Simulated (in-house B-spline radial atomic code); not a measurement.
# Cr¹⁸⁺: excited configurations in jj coupling

Aim: the energies of several excited configurations of Cr¹⁸⁺ above a reference configuration, each from its own self-consistent run.

The numbers are computed with in-house B-spline radial atomic code version 1 (Dirac-Hartree-Fock, average of configuration, Fermi nucleus, basis-set limit), except any that are marked as measured or tabulated.

**1. The system**

* element: chromium (Z = 24)
* charge: +18
* electrons: 6
* configuration: 1s2 2s2 2p-2
* Hamiltonian: Dirac-Coulomb
* nucleus: Fermi, rms radius 3.645 fm

In configurations, a minus sign after the shell means j = l − 1/2 and a plus sign j = l + 1/2; the count of electrons follows.

Settings, as recorded:

```ini
Z = 24
electrons = 6.0
configuration = 1s2 2s2 2p-2
hamiltonian = dirac
method = hf
spin_polarised = False
nucleus = fermi
rms_radius = 3.6452
mass_number = 52
atomic_mass = 51.940504714
speed_of_light = 137.035999084
```

The reference is known from an earlier run: -794.721896 hartree in all. Up to eight levels, counted from the top:

```
orbital  occupation  energy (eV)  <r> (bohr)
  1s1/2           2     -6969.29     0.06313
  2s1/2           2     -1453.56      0.2715
  2p1/2           2     -1392.95      0.2330
```

**2. 1s2 2s1 2p+2 6f+1**

Settings: those of step 1 with these lines changed.

```diff
@@ -2,3 +2,3 @@
 electrons = 6.0
-configuration = 1s2 2s2 2p-2
+configuration = 1s2 2s1 2p+2 6f+1
 hamiltonian = dirac
```

The program writes no log. Results of the run, from its result record (rounded, main fields):

```text
status: converged
iterations: 7
energy [hartree]: {"total": -745.694342701, "kinetic": 755.890466288, "nuclear": -1558.97337534, "coulomb": 75.514026037, "exact_exchange": -18.125459687}
breit [hartree]: {"gaunt": 0.2382865, "retardation": -0.01263714, "frequency_dependence": -0.0004276525}
qed [hartree]: {"self_energy": 0.2464996, "uehling": -0.02002349, "wichmann_kroll": 0.0001047891}
recoil [hartree]: 0.007110345
total_with_corrections [hartree]: -745.235429767
orbitals [hartree, bohr; first row names the columns]:
  - ["name", "occ", "eps", "<r>"]
  - ["1s1/2", 2.0, -259.95405, 0.063117]
  - ["2s1/2", 1.0, -56.208948, 0.26801]
  - ["2p3/2", 2.0, -53.582517, 0.23148]
  - ["6f7/2", 1.0, -5.023693, 2.5196]
sum_r [bohr^k]: {"-1": 64.95733, "1": 3.37681, "2": 7.418621}
energy_minus_base [hartree]: 49.0275536
energy_minus_base_with_corrections [hartree]: 48.9689861
```

Run time: 0.51 s. Hardware: 1 thread, shared host.

energy_minus_base is the energy less that of the reference run.

**3. Configuration 1s2 2s2 2p+1 6f-1**

Settings: those of step 2 with these lines changed.

```diff
@@ -2,3 +2,3 @@
 electrons = 6.0
-configuration = 1s2 2s1 2p+2 6f+1
+configuration = 1s2 2s2 2p+1 6f-1
 hamiltonian = dirac
```

Results of the run:

```text
status: converged
iterations: 7
energy [hartree]: {"total": -748.201457244, "kinetic": 759.331256894, "nuclear": -1563.24039072, "coulomb": 75.9242907592, "exact_exchange": -20.2166141809}
breit [hartree]: {"gaunt": 0.2360259, "retardation": -0.009197456, "frequency_dependence": -0.0001756525}
qed [hartree]: {"self_energy": 0.2595306, "uehling": -0.0210687, "wichmann_kroll": 0.0001102404}
recoil [hartree]: 0.007516291
total_with_corrections [hartree]: -747.728716044
orbitals [hartree, bohr; first row names the columns]:
  - ["name", "occ", "eps", "<r>"]
  - ["1s1/2", 2.0, -260.58788, 0.063025]
  - ["2s1/2", 2.0, -56.079307, 0.26787]
  - ["2p3/2", 1.0, -54.134145, 0.23053]
  - ["6f5/2", 1.0, -5.0252563, 2.5186]
sum_r [bohr^k]: {"-1": 65.13513, "1": 3.410932, "2": 7.431935}
energy_minus_base [hartree]: 46.520439
energy_minus_base_with_corrections [hartree]: 46.4756998
```

It took 0.45 s on 1 thread, shared host.

**4. 1s2 2s1 2p+2 5g+1**

Settings: those of step 3 with these lines changed.

```diff
@@ -2,3 +2,3 @@
 electrons = 6.0
-configuration = 1s2 2s2 2p+1 6f-1
+configuration = 1s2 2s1 2p+2 5g+1
 hamiltonian = dirac
```

Results of the run:

```text
status: converged
iterations: 7
energy [hartree]: {"total": -747.892455884, "kinetic": 758.087519224, "nuclear": -1564.53029468, "coulomb": 76.6726464374, "exact_exchange": -18.1223268639}
breit [hartree]: {"gaunt": 0.2382742, "retardation": -0.01263125, "frequency_dependence": -0.0004278034}
qed [hartree]: {"self_energy": 0.2465019, "uehling": -0.02002366, "wichmann_kroll": 0.00010479}
recoil [hartree]: 0.007133451
total_with_corrections [hartree]: -747.433524245
orbitals [hartree, bohr; first row names the columns]:
  - ["name", "occ", "eps", "<r>"]
  - ["1s1/2", 2.0, -259.72277, 0.063117]
  - ["2s1/2", 1.0, -55.975472, 0.26799]
  - ["2p3/2", 2.0, -53.349658, 0.23146]
  - ["5g9/2", 1.0, -7.2218036, 1.4466]
sum_r [bohr^k]: {"-1": 65.18887, "1": 2.303777, "2": 2.507221}
energy_minus_base [hartree]: 46.8294404
energy_minus_base_with_corrections [hartree]: 46.7708916
```

Run time: 0.39 s. Hardware: 1 thread, shared host.

Radial density 4πr²n(r) and radial functions P(r) = rR(r):

```
r (bohr)      4πr²n    2s1/2   2p3/2   5g9/2
 0.00442      1.923   0.3133  0.0091  0.0000
 0.00640      3.625   0.4294  0.0186  0.0000
 0.00928      6.563   0.5755  0.0378  0.0000
  0.0134      11.11   0.7427  0.0748  0.0000
  0.0195      17.37   0.9120  0.1470  0.0000
  0.0282      23.74   1.0226  0.2768  0.0000
  0.0409      27.11   0.9813  0.5011  0.0000
  0.0592      24.23   0.6613  0.8489  0.0000
  0.0858      16.73  -0.0311  1.3168  0.0001
   0.124      12.01  -0.9980  1.7933  0.0007
   0.180      12.46  -1.8506  2.0399  0.0036
   0.261      10.39  -1.9982  1.7820  0.0168
   0.378      4.033  -1.3198  1.0681  0.0679
   0.548     0.5484  -0.4714  0.3703  0.2268
   0.793     0.3328  -0.0733  0.0588  0.5661
    1.15     0.8726  -0.0034  0.0029  0.9340
    1.67     0.6979   0.0000  0.0000  0.8354
    2.41    0.09853   0.0000  0.0000  0.3139
    3.49   0.001087   0.0000  0.0000  0.0330
    5.06  2.922e-07   0.0000  0.0000  0.0005
```

On the record's full grid the radial density has clear maxima near r = 0.041, 0.18, 1.4 bohr.

**5. Run with 1s2 2s2 2p+1 5p-1**

Settings: those of step 4 with these lines changed.

```diff
@@ -2,3 +2,3 @@
 electrons = 6.0
-configuration = 1s2 2s1 2p+2 5g+1
+configuration = 1s2 2s2 2p+1 5p-1
 hamiltonian = dirac
```

Results of the run:

```text
status: converged
iterations: 7
energy [hartree]: {"total": -750.676823652, "kinetic": 761.863586908, "nuclear": -1569.27864689, "coulomb": 76.9753530396, "exact_exchange": -20.237116708}
breit [hartree]: {"gaunt": 0.2378981, "retardation": -0.009497713, "frequency_dependence": -0.0001749589}
qed [hartree]: {"self_energy": 0.2594737, "uehling": -0.02106525, "wichmann_kroll": 0.0001102229}
recoil [hartree]: 0.007518317
total_with_corrections [hartree]: -750.202561284
orbitals [hartree, bohr; first row names the columns]:
  - ["name", "occ", "eps", "<r>"]
  - ["1s1/2", 2.0, -260.34826, 0.063029]
  - ["2s1/2", 2.0, -55.899249, 0.26799]
  - ["2p3/2", 1.0, -53.942895, 0.23066]
  - ["5p1/2", 1.0, -7.5006851, 1.8484]
sum_r [bohr^k]: {"-1": 65.38672, "1": 2.741068, "2": 4.089354}
energy_minus_base [hartree]: 44.0450726
energy_minus_base_with_corrections [hartree]: 44.0018546
```

It took 0.4 s on 1 thread, shared host.

**6. Run with 1s2 2s2 2p-1 5s1**

Settings: those of step 5 with these lines changed.

```diff
@@ -2,3 +2,3 @@
 electrons = 6.0
-configuration = 1s2 2s2 2p+1 5p-1
+configuration = 1s2 2s2 2p-1 5s1
 hamiltonian = dirac
```

Results of the run:

```text
status: converged
iterations: 7
energy [hartree]: {"total": -751.25259012, "kinetic": 763.260038034, "nuclear": -1571.27331254, "coulomb": 77.0194670423, "exact_exchange": -20.2587826553}
breit [hartree]: {"gaunt": 0.2512871, "retardation": -0.009336475, "frequency_dependence": 2.742092e-05}
qed [hartree]: {"self_energy": 0.2592654, "uehling": -0.02112315, "wichmann_kroll": 0.000110526}
recoil [hartree]: 0.007536708
total_with_corrections [hartree]: -750.764822518
orbitals [hartree, bohr; first row names the columns]:
  - ["name", "occ", "eps", "<r>"]
  - ["1s1/2", 2.0, -260.31844, 0.06303]
  - ["2s1/2", 2.0, -55.90738, 0.26795]
  - ["2p1/2", 1.0, -54.364435, 0.22843]
  - ["5s1/2", 1.0, -7.675824, 1.8581]
sum_r [bohr^k]: {"-1": 65.46984, "1": 2.748499, "2": 4.107337}
energy_minus_base [hartree]: 43.4693062
energy_minus_base_with_corrections [hartree]: 43.4395934
```

Run time: 0.3 s. Hardware: 1 thread, shared host.

**7. 1s2 2s2 2p+2**

Settings: those of step 6 with these lines changed.

```diff
@@ -2,3 +2,3 @@
 electrons = 6.0
-configuration = 1s2 2s2 2p-1 5s1
+configuration = 1s2 2s2 2p+2
 hamiltonian = dirac
```

Results of the run:

```text
status: converged
iterations: 7
energy [hartree]: {"total": -794.080857664, "kinetic": 805.280124825, "nuclear": -1672.21063913, "coulomb": 95.3578593103, "exact_exchange": -22.5082026683}
breit [hartree]: {"gaunt": 0.2582102, "retardation": -0.01403873, "frequency_dependence": -0.0003868087}
qed [hartree]: {"self_energy": 0.2589291, "uehling": -0.02097776, "wichmann_kroll": 0.0001097709}
recoil [hartree]: 0.007641767
total_with_corrections [hartree]: -793.591370092
orbitals [hartree, bohr; first row names the columns]:
  - ["name", "occ", "eps", "<r>"]
  - ["1s1/2", 2.0, -256.22541, 0.063123]
  - ["2s1/2", 2.0, -53.443054, 0.27147]
  - ["2p3/2", 2.0, -50.947136, 0.23503]
sum_r [bohr^k]: {"-1": 69.67556, "1": 1.139259, "2": 0.3169121}
energy_minus_base [hartree]: 0.641038618
energy_minus_base_with_corrections [hartree]: 0.613045799
```

Run time: 0.14 s. Hardware: 1 thread, shared host.

**8. Run with 1s2 2s2 2p-1 2p+1**

Settings: those of step 7 with these lines changed.

```diff
@@ -2,3 +2,3 @@
 electrons = 6.0
-configuration = 1s2 2s2 2p+2
+configuration = 1s2 2s2 2p-1 2p+1
 hamiltonian = dirac
```

Results of the run:

```text
status: converged
iterations: 8
energy [hartree]: {"total": -794.524763749, "kinetic": 806.501554337, "nuclear": -1673.98247781, "coulomb": 94.2358646313, "exact_exchange": -21.2797049104}
breit [hartree]: {"gaunt": 0.2692619, "retardation": -0.01404516, "frequency_dependence": -0.0001941733}
qed [hartree]: {"self_energy": 0.2580143, "uehling": -0.02098096, "wichmann_kroll": 0.000109789}
recoil [hartree]: 0.007634994
total_with_corrections [hartree]: -794.02496305
orbitals [hartree, bohr; first row names the columns]:
  - ["name", "occ", "eps", "<r>"]
  - ["1s1/2", 2.0, -256.16566, 0.063127]
  - ["2s1/2", 2.0, -53.428051, 0.27152]
  - ["2p1/2", 1.0, -51.391512, 0.2327]
  - ["2p3/2", 1.0, -50.989666, 0.23501]
sum_r [bohr^k]: {"-1": 69.74938, "1": 1.136987, "2": 0.3157383}
energy_minus_base [hartree]: 0.197132534
energy_minus_base_with_corrections [hartree]: 0.179452841
```

It took 0.25 s on 1 thread, shared host.

**9. The excitation energies**

| net move | configuration | energy above the reference (eV) | with Breit, QED, recoil (eV) | largest <r> (bohr) |
| --- | --- | --- | --- | --- |
| 2p1/2 → 2p3/2 | 1s2 2s2 2p-1 2p+1 | 5.364 | 4.883 | 0.272 |
| 2×2p1/2 → 2×2p3/2 | 1s2 2s2 2p+2 | 17.444 | 16.682 | 0.271 |
| 2p1/2 → 5s | 1s2 2s2 2p-1 5s1 | 1182.86 | 1182.05 | 1.86 |
| 2×2p1/2 → 2p3/2, 5p1/2 | 1s2 2s2 2p+1 5p-1 | 1198.53 | 1197.35 | 1.85 |
| 2×2p1/2 → 2p3/2, 6f5/2 | 1s2 2s2 2p+1 6f-1 | 1265.89 | 1264.67 | 2.52 |
| 2×2p1/2, 2s → 2×2p3/2, 5g9/2 | 1s2 2s1 2p+2 5g+1 | 1274.29 | 1272.70 | 1.45 |
| 2×2p1/2, 2s → 2×2p3/2, 6f7/2 | 1s2 2s1 2p+2 6f+1 | 1334.11 | 1332.51 | 2.52 |

The lowest of them is 2p1/2 → 2p3/2 at 5.364 eV and the highest 2×2p1/2, 2s → 2×2p3/2, 6f7/2 at 1334.11 eV. These are averages over configurations, without correlation, not spectroscopic levels.
